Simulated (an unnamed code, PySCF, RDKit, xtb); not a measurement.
# CH5FGaSi+: a search for the lowest isomer, part 2 of 2

Only the formula CH5FGaSi+ is given (charge +1). Aim: find the structure of lowest free energy at 200 K, then its properties.

xtb, the unnamed code and PySCF; isolated molecules.

### 12 c064ar at CCSD(T)/def2-SVP

input.yaml

```yaml
crystal:
  periodic: [false, false, false]
  atoms:
    - symbol: C
      position_ang: [-0.345243, -3.140732, -1.396369]
    - symbol: F
      position_ang: [-0.413153, -1.196460, 0.315952]
    - symbol: Ga
      position_ang: [-0.637597, -3.247888, 0.519215]
    - symbol: Si
      position_ang: [-0.163446, -1.271704, -1.414497]
    - symbol: H
      position_ang: [-1.207501, -3.542411, -1.957336]
    - symbol: H
      position_ang: [0.549832, -3.711872, -1.699722]
    - symbol: H
      position_ang: [1.197804, -0.747192, -1.636119]
    - symbol: H
      position_ang: [-1.280587, -0.509296, -2.004349]
    - symbol: H
      position_ang: [-0.886494, -3.593868, 1.985785]
basis:
  gaussian: {orbitals: def2-SVP}
total_charge: 1
correlation: {method: ccsd_t, frozen_orbitals: {Ga: 9, F: 1, C: 1, Si: 5, H: 0}}
```

The run is started by

```
$ dft run input.yaml --threads 2 --pin off --max-ram 4350MiB --events-out events.jsonl --progress --plain --runs-dir runs
```

Standard output, cut to the lines that bear on the results:

```text
Warning: RAYON_NUM_THREADS=2 ignored (pool sized by the plan → 2); use --threads N
Functional definition: HF
  name "HF"
[...]
1017 factors; integrals over basis functions are off by at most 1.3e-3 eV
[...]
mean field -63994.80425389 eV, -2351.7656790942 hartree, gradient 9.1e-6 eV, S^2 0.000000; 0 other end points of the search recorded, 0 dependent functions left out
16 core orbitals not correlated: weight in the atoms' cores, before any rotation towards them, 1.000 or more for the frozen orbitals, at most 0.000 for the correlated occupied ones
reference -63994.80425389 eV, -2351.7656790942 hartree; 16, 16 occupied and 71, 71 virtual orbitals, 1017 factors
second order -16.88248087 eV of doubles, -0.00000000 eV of singles
cycle   1  -16.92853589 eV  change   -4.6e-2 eV  update   1.1e-1
[...]
cycle   9  -17.57482710 eV  change   -1.0e-5 eV  update   1.5e-5
perturbative correction -0.47828439 eV, -0.0175766272 hartree
Total energy: -64012.85736538 eV, -2352.4291187047 hartree
```

Wall time 4.2 s (2 threads of Intel Xeon 6975P-C (Granite Rapids), shared host).

### 13 Free energies and the winner

Energies in kcal/mol from c765; G adds the thermal terms to the CCSD(T)/def2-SVP + MP2/def2-TZVPP - MP2/def2-SVP energy. The columns left of the relaxed level are at the tight-binding geometries, except for labels with r, relaxed at the screening level.

```
 label                   SMILES     spin  r2SCAN-D4/def2-SVP  r2SCAN-D4/def2-SVP, relaxed  HF/def2-SVP  MP2/def2-SVP  CCSD(T)/def2-SVP + MP2/def2-TZVPP - MP2/def2-SVP     G  share at equilibrium     T1
  c765     [CH3][SiH2][F][Ga] ‡  singlet                 0.0                          0.0          0.0           0.0                                               0.0   0.0               100.0 %  0.011
c064ar  [CH2]1[SiH2][F][GaH]1 ‡  singlet                18.1                         24.1         34.3          25.2                                              26.2  25.4               < 0.1 %  0.012
c439ar          C[SiH2][Ga+][F]  singlet                27.4                         33.3         46.0          36.4                                              36.6  36.6               < 0.1 %  0.015
```

‡ marks the bonded skeleton alone, with all bonds drawn single: no Lewis structure was assigned that passes a check against the bond lengths.

Lowest found: c765, `[CH3][SiH2][F][Ga]` ‡, a singlet of point group Cs. Bond lengths: F2–Ga3 2.076 Å, C1–Si4 1.840 Å, F2–Si4 1.754 Å, C1–H5 1.104 Å, C1–H6 1.101 Å, C1–H7 1.101 Å, Si4–H8 1.481 Å, Si4–H9 1.481 Å. Some angles: Ga3–F2–Si4 171.8°, C1–Si4–F2 105.8°, C1–Si4–H8 116.0°, C1–Si4–H9 116.0°, F2–Si4–H8 101.5°, F2–Si4–H9 101.5°, Si4–C1–H5 108.7°, Si4–C1–H6 112.0°, Si4–C1–H7 112.0°, H8–Si4–H9 113.3°.

```xyz
9

C    -0.5016    1.2471   -1.3885
F     1.3878   -0.6060   -0.2861
Ga    2.9223   -1.9795   -0.5470
Si    0.1137    0.5061    0.1787
H    -1.3108    1.9592   -1.1505
H     0.2852    1.8083   -1.9158
H    -0.9214    0.4878   -2.0664
H    -0.8247   -0.3978    0.8818
H     0.8388    1.4214    1.0888
```

‡ marks the bonded skeleton alone, with all bonds drawn single: no Lewis structure was assigned that passes a check against the bond lengths.

### 14 Density, orbitals and dipole (PBE0/def2-TZVPD)

input.yaml

```yaml
crystal:
  periodic: [false, false, false]
  atoms:
    - {symbol: C, position_ang: [-0.501643, 1.247086, -1.388549]}
    - {symbol: F, position_ang: [1.387788, -0.606034, -0.286126]}
    - {symbol: Ga, position_ang: [2.922349, -1.979459, -0.546953]}
    - {symbol: Si, position_ang: [0.113650, 0.506093, 0.178745]}
    - {symbol: H, position_ang: [-1.310787, 1.959236, -1.150520]}
    - {symbol: H, position_ang: [0.285228, 1.808347, -1.915806]}
    - {symbol: H, position_ang: [-0.921368, 0.487802, -2.066415]}
    - {symbol: H, position_ang: [-0.824732, -0.397818, 0.881798]}
    - {symbol: H, position_ang: [0.838804, 1.421436, 1.088796]}
basis:
  gaussian:
    orbitals: def2-TZVPD
hamiltonian:
  xc: pbe0
output:
  forces: true
  orbitals: {seedname: orbitals}
total_charge: 1
```

The run is started by

```
$ dft run input.yaml --threads 2 --pin off --max-ram 4350MiB --events-out events.jsonl --progress --plain --runs-dir runs
```

Standard output, cut to the lines that bear on the results:

```text
Warning: RAYON_NUM_THREADS=2 ignored (pool sized by the plan → 2); use --threads N
Functional definition: PBE0
  name "PBE0"
[...]
1346 factors; their error is unknown
[...]
mean field -64074.22248082 eV, -2354.6842451021 hartree, gradient 6.5e-5 eV, S^2 0.000000; 0 other end points of the search recorded, 0 dependent functions left out
[...]
reference -64074.22251665 eV, -2354.6842464191 hartree; 32, 32 occupied and 187, 187 virtual orbitals, 1346 factors
[...]
Atom 4 at    -1.310787     1.959236    -1.150520 Å, force     0.204497    -0.182922    -0.033744 eV/Å
Atom 5 at     0.285228     1.808347    -1.915806 Å, force    -0.197377    -0.158600     0.152179 eV/Å
Atom 6 at    -0.921368     0.487802    -2.066415 Å, force     0.120574     0.189480     0.191829 eV/Å
Atom 7 at    -0.824732    -0.397818     0.881798 Å, force     0.084909     0.057380    -0.053065 eV/Å
Atom 8 at     0.838804     1.421436     1.088796 Å, force    -0.042752    -0.082113    -0.068799 eV/Å
Dipole moment:     0.216784    -0.191584    -0.058465 e Å
```

Wall time 4.2 s (2 threads of Intel Xeon 6975P-C (Granite Rapids), shared host).

### 15 Frequencies after a tight-binding relaxation (GFN2-xTB)

start.xyz

```xyz
9
c765
C     -0.501643     1.247086    -1.388549
F      1.387788    -0.606034    -0.286126
Ga     2.922349    -1.979459    -0.546953
Si     0.113650     0.506093     0.178745
H     -1.310787     1.959236    -1.150520
H      0.285228     1.808347    -1.915806
H     -0.921368     0.487802    -2.066415
H     -0.824732    -0.397818     0.881798
H      0.838804     1.421436     1.088796
```

The run is started by

```
$ xtb start.xyz --gfn 2 --ohess tight --chrg 1
```

Standard output, cut to the lines that bear on the results:

```text
[...]
         ::                     SUMMARY                     ::
         :::::::::::::::::::::::::::::::::::::::::::::::::::::
         :: total energy             -12.061097558916 Eh    ::
         :: gradient norm              0.000105622082 Eh/a0 ::
         :: HOMO-LUMO gap              5.465426132822 eV    ::
         ::.................................................::
         :: SCC energy               -12.146907615250 Eh    ::
         :: -> isotropic ES            0.111006509652 Eh    ::
         :: -> anisotropic ES         -0.006142238556 Eh    ::
         :: -> anisotropic XC         -0.002885891316 Eh    ::
         :: -> dispersion             -0.004186803248 Eh    ::
         :: repulsion energy           0.085810056334 Eh    ::
         :: add. restraining           0.000000000000 Eh    ::
         :: total charge               1.000000000000 e     ::
         :::::::::::::::::::::::::::::::::::::::::::::::::::::
[...]
          | TOTAL ENERGY              -12.061097558916 Eh   |
          | TOTAL ENTHALPY            -11.998618379628 Eh   |
          | TOTAL FREE ENERGY         -12.040790728203 Eh   |
          | GRADIENT NORM               0.000105610750 Eh/α |
[...]
```

### 16 Electronic excitations (TD-B3LYP/def2-SVPD)

An in-house driver calls PySCF's response routines at TD-B3LYP/def2-SVPD; it has no typed input.

Standard output:

```text
coarse grid: 36672 points
cycle   1  E = -2354.7016463703  dE = -3.479e-01  |g| = 6.770e-01  |ddm| = 3.320e+00
cycle   2  E = -2354.6265727704  dE =  7.507e-02  |g| = 9.909e-01  |ddm| = 1.810e+00
cycle   3  E = -2354.7771362509  dE = -1.506e-01  |g| = 1.332e-01  |ddm| = 7.858e-01
cycle   4  E = -2354.7802664015  dE = -3.130e-03  |g| = 2.659e-02  |ddm| = 1.520e-01
cycle   5  E = -2354.7803728211  dE = -1.064e-04  |g| = 5.293e-03  |ddm| = 3.570e-02
cycle   6  E = -2354.7803814998  dE = -8.679e-06  |g| = 1.250e-03  |ddm| = 1.077e-02
final grid: 74888 points
cycle   7  E = -2354.7804275072  dE =  1.733e-08  |g| = 1.441e-03  |ddm| = 5.066e-03
cycle   8  E = -2354.7804271947  dE =  3.126e-07  |g| = 1.814e-03  |ddm| = 3.406e-03
cycle   9  E = -2354.7804280536  dE = -8.589e-07  |g| = 1.333e-04  |ddm| = 1.843e-03
cycle  10  E = -2354.7804280572  dE = -3.613e-09  |g| = 3.414e-05  |ddm| = 1.560e-04
cycle  11  E = -2354.7804280574  dE = -2.128e-10  |g| = 3.497e-06  |ddm| = 2.981e-05
converged SCF energy = -2354.7804280574

Static polarisability (au): isotropic 61.458, principal 54.916 58.924 70.534

Singlet excitations
state   eV       nm        f      main configurations
  1   5.8899    210.5   0.00132   H->L+1 1.00
  2   5.8964    210.3   0.00427   H->L 0.99
  3   6.0370    205.4   0.00025   H-1->L 1.00
  4   6.0515    204.9   0.00361   H-1->L+1 0.99
  5   6.9456    178.5   0.00064   H->L+2 0.97
  6   7.1077    174.4   0.00168   H-1->L+2 0.97
  7   7.2178    171.8   0.20573   H-2->L 0.84, H-3->L 0.13
  8   7.2248    171.6   0.21270   H-2->L+1 0.85, H-3->L+1 0.13

Triplet excitations (Tamm-Dancoff, eV): 4.9458 4.9482 5.8819
```

The roots found:

```csv
excited state,energy (eV),strength
1,5.890,0.0013
2,5.896,0.0043
3,6.037,0.0003
4,6.051,0.0036
5,6.946,0.0006
6,7.108,0.0017
7,7.218,0.2057
8,7.225,0.2127
```

### 17 NMR shieldings (GIAO PBE0/pcSseg-1)

An in-house driver calls PySCF's response routines at GIAO PBE0/pcSseg-1; it has no typed input.

Standard output:

```text
coarse grid: 36672 points
cycle   1  E = -2354.2836767462  dE = -3.908e-01  |g| = 1.008e+00  |ddm| = 2.477e+00
cycle   2  E = -2354.2218230036  dE =  6.185e-02  |g| = 1.212e+00  |ddm| = 1.379e+00
cycle   3  E = -2354.3823431875  dE = -1.605e-01  |g| = 1.560e-01  |ddm| = 6.315e-01
cycle   4  E = -2354.3856436773  dE = -3.300e-03  |g| = 5.847e-02  |ddm| = 1.100e-01
cycle   5  E = -2354.3860470345  dE = -4.034e-04  |g| = 5.274e-03  |ddm| = 2.653e-02
cycle   6  E = -2354.3860525927  dE = -5.558e-06  |g| = 1.260e-03  |ddm| = 6.554e-03
final grid: 74888 points
cycle   7  E = -2354.3860835822  dE = -8.112e-08  |g| = 1.327e-03  |ddm| = 2.417e-03
cycle   8  E = -2354.3860835108  dE =  7.134e-08  |g| = 1.570e-03  |ddm| = 1.923e-03
cycle   9  E = -2354.3860838764  dE = -3.656e-07  |g| = 1.459e-04  |ddm| = 9.554e-04
cycle  10  E = -2354.3860838797  dE = -3.346e-09  |g| = 2.909e-05  |ddm| = 1.090e-04
cycle  11  E = -2354.3860838799  dE = -1.355e-10  |g| = 2.386e-06  |ddm| = 1.738e-05
converged SCF energy = -2354.3860838799

GIAO shielding tensors (ppm)
atom      isotropic    diamagn.    paramagn.     s11        s22        s33       span
  0 C      185.754     255.350     -69.596    168.076    190.596    198.590     30.515
  1 F      312.464     479.124    -166.660    239.707    257.368    440.319    200.613
  2 Ga    2448.557    2634.926    -186.369   2354.064   2354.812   2636.795    282.731
  3 Si     285.096     877.876    -592.780    188.820    298.884    367.584    178.764
  4 H       30.332      27.854       2.478     26.244     26.257     38.494     12.251
  5 H       29.931      28.114       1.817     25.770     27.539     36.484     10.714
  6 H       29.931      29.485       0.446     25.770     27.540     36.484     10.714
  7 H       25.534      28.478      -2.944     21.961     24.654     29.986      8.025
  8 H       25.534      27.903      -2.369     21.962     24.654     29.986      8.024
```

Isotropic shieldings (absolute, not shifts):

```
atoms  shielding (ppm)
   C1            185.8
   F2            312.5
  Ga3           2448.6
  Si4            285.1
   H5            30.33
   H6            29.93
   H7            29.93
   H8            25.53
   H9            25.53
```

### 18 One electron fewer at the same geometry (PBE0/def2-TZVPD)

input.yaml: that of step 14 with these lines changed.

```diff
@@ -16,6 +16,6 @@
 hamiltonian:
-  xc: pbe0
-output:
-  forces: true
-  orbitals: {seedname: orbitals}
-total_charge: 1
+  xc: {name: PBE0}
+magnetization:
+  spin_polarized: true
+  initial_magnetization: 1
+total_charge: 2
```

The run is started by

```
$ dft run input.yaml --threads 2 --pin off --max-ram 4350MiB --events-out events.jsonl --progress --plain --runs-dir runs
```

Standard output, cut to the lines that bear on the results:

```text
Warning: RAYON_NUM_THREADS=2 ignored (pool sized by the plan → 2); use --threads N
Functional definition: PBE0
  name "PBE0"
[...]
1346 factors; their error is unknown
[...]
mean field -64058.50826109 eV, -2354.1067581788 hartree, gradient 1.1e-5 eV, S^2 0.754765; 4 other end points of the search recorded, 0 dependent functions left out
reference -64058.50829543 eV, -2354.1067594406 hartree; 32, 31 occupied and 187, 188 virtual orbitals, 1346 factors
Total energy: -64058.50829543 eV, -2354.1067594406 hartree
```

Run time: 26 s. Hardware: 2 threads of Intel Xeon 6975P-C (Granite Rapids), shared host; peak memory 1.1 GiB.

Difference from the parent: 15.71 eV.

### 19 One electron more at the same geometry (PBE0/def2-TZVPD)

input.yaml

```yaml
crystal:
  periodic: [false, false, false]
  atoms:
    - symbol: C
      position_ang: [-0.501643, 1.247086, -1.388549]
    - symbol: F
      position_ang: [1.387788, -0.606034, -0.286126]
    - symbol: Ga
      position_ang: [2.922349, -1.979459, -0.546953]
    - symbol: Si
      position_ang: [0.113650, 0.506093, 0.178745]
    - symbol: H
      position_ang: [-1.310787, 1.959236, -1.150520]
    - symbol: H
      position_ang: [0.285228, 1.808347, -1.915806]
    - symbol: H
      position_ang: [-0.921368, 0.487802, -2.066415]
    - symbol: H
      position_ang: [-0.824732, -0.397818, 0.881798]
    - symbol: H
      position_ang: [0.838804, 1.421436, 1.088796]
basis:
  gaussian:
    orbitals: def2-TZVPD
magnetization:
  spin_polarized: true
  initial_magnetization: 1
hamiltonian:
  xc: pbe0
scf:
  lower_state_search: off
```

The run is started by

```
$ dft run input.yaml --threads 2 --pin off --max-ram 4350MiB --events-out events.jsonl --progress --plain --runs-dir runs
```

Standard output, cut to the lines that bear on the results:

```text
Warning: RAYON_NUM_THREADS=2 ignored (pool sized by the plan → 2); use --threads N
Functional definition: PBE0
  name "PBE0"
[...]
1346 factors; their error is unknown
[...]
mean field -64078.91129420 eV, -2354.8565558156 hartree, gradient 8.9e-6 eV, S^2 0.754520; 0 other end points of the search recorded, 0 dependent functions left out
reference -64078.91133088 eV, -2354.8565571637 hartree; 33, 32 occupied and 186, 187 virtual orbitals, 1346 factors
Total energy: -64078.91133088 eV, -2354.8565571637 hartree
Checks for a lower state left out: stability, starts, cluster_reference, orbital_swaps, neighbouring_geometries, increment
```

It took 4.5 s on 2 threads of Intel Xeon 6975P-C (Granite Rapids), shared host; peak memory 0.71 GiB.

Parent less the species with the added electron: 4.69 eV.

### 20 The triplet at the same geometry (PBE0/def2-TZVPD)

input.yaml

```yaml
crystal:
  periodic: [false, false, false]
  atoms:
    - {symbol: C, position_ang: [-0.501643, 1.247086, -1.388549]}
    - {symbol: F, position_ang: [1.387788, -0.606034, -0.286126]}
    - {symbol: Ga, position_ang: [2.922349, -1.979459, -0.546953]}
    - {symbol: Si, position_ang: [0.113650, 0.506093, 0.178745]}
    - {symbol: H, position_ang: [-1.310787, 1.959236, -1.150520]}
    - {symbol: H, position_ang: [0.285228, 1.808347, -1.915806]}
    - {symbol: H, position_ang: [-0.921368, 0.487802, -2.066415]}
    - {symbol: H, position_ang: [-0.824732, -0.397818, 0.881798]}
    - {symbol: H, position_ang: [0.838804, 1.421436, 1.088796]}
basis:
  gaussian:
    orbitals: def2-TZVPD
magnetization:
  spin_polarized: true
  initial_magnetization: 2
total_charge: 1
hamiltonian:
  xc: {name: PBE0}
```

The run is started by

```
$ dft run input.yaml --threads 2 --pin off --max-ram 4350MiB --events-out events.jsonl --progress --plain --runs-dir runs
```

Standard output, cut to the lines that bear on the results:

```text
Warning: RAYON_NUM_THREADS=2 ignored (pool sized by the plan → 2); use --threads N
Functional definition: PBE0
  name "PBE0"
[...]
1346 factors; their error is unknown
[...]
mean field -64069.47719384 eV, -2354.5098590222 hartree, gradient 1.9e-6 eV, S^2 2.001342; 2 other end points of the search recorded, 0 dependent functions left out
reference -64069.47723041 eV, -2354.5098603662 hartree; 33, 31 occupied and 186, 188 virtual orbitals, 1346 factors
Total energy: -64069.47723041 eV, -2354.5098603662 hartree
```

It took 32 s on 2 threads of Intel Xeon 6975P-C (Granite Rapids), shared host; peak memory 1.2 GiB.

It lies 4.75 eV above the singlet.

### 21 Summary of results

The summary covers parts 1 to 2.

| quantity | value |
| --- | --- |
| lowest structure found | [CH3][SiH2][F][Ga] ‡, singlet, Cs |
| next finalist | [CH2]1[SiH2][F][GaH]1 ‡, singlet, 25.4 kcal/mol higher in G |
| share at equilibrium, among the finalists | 100.0 % |
| funnel | 75 starts, 42 minima at GFN2-xTB, 8 screening runs, 5 rescued, 3 relaxed, 3 ranked |
| harmonic wavenumbers, lowest and highest (r2SCAN-D4/def2-SVP) | 50 and 3163 cm⁻¹ |
| rotational constants, same geometry | 0.4558, 0.03534, 0.03341 cm⁻¹ |
| HOMO energy (PBE0/def2-TZVPD) | -13.65 eV |
| LUMO energy (PBE0/def2-TZVPD) | -6.61 eV |
| HOMO–LUMO gap (PBE0/def2-TZVPD) | 7.04 eV |
| lowest excitation (TD-B3LYP/def2-SVPD) | 5.89 eV (f = 0.001) |
| lowest triplet excitation, same level, Tamm-Dancoff | 4.95 eV |
| vertical ionisation energy | 15.71 eV |
| vertical recombination energy (electron added) | 4.69 eV |
| vertical triplet less singlet | +4.75 eV |

The search ends on `[CH3][SiH2][F][Ga]` ‡. It came from a random start; the drawn patterns missed it. The margin of 25.4 kcal/mol over the next finalist is beyond the usual error of the last level; it says nothing of structures that weren't ranked. r2SCAN-D4/def2-SVP, r2SCAN-D4/def2-SVP, relaxed, HF/def2-SVP and MP2/def2-SVP already put its bonding pattern lowest among the structures in one piece. Lowest found is not proven lowest: the search is finite, and each finalist counts with one conformer. Patterns outside the rules of the enumeration were met only by chance.

‡ marks the bonded skeleton alone, with all bonds drawn single: no Lewis structure was assigned that passes a check against the bond lengths.
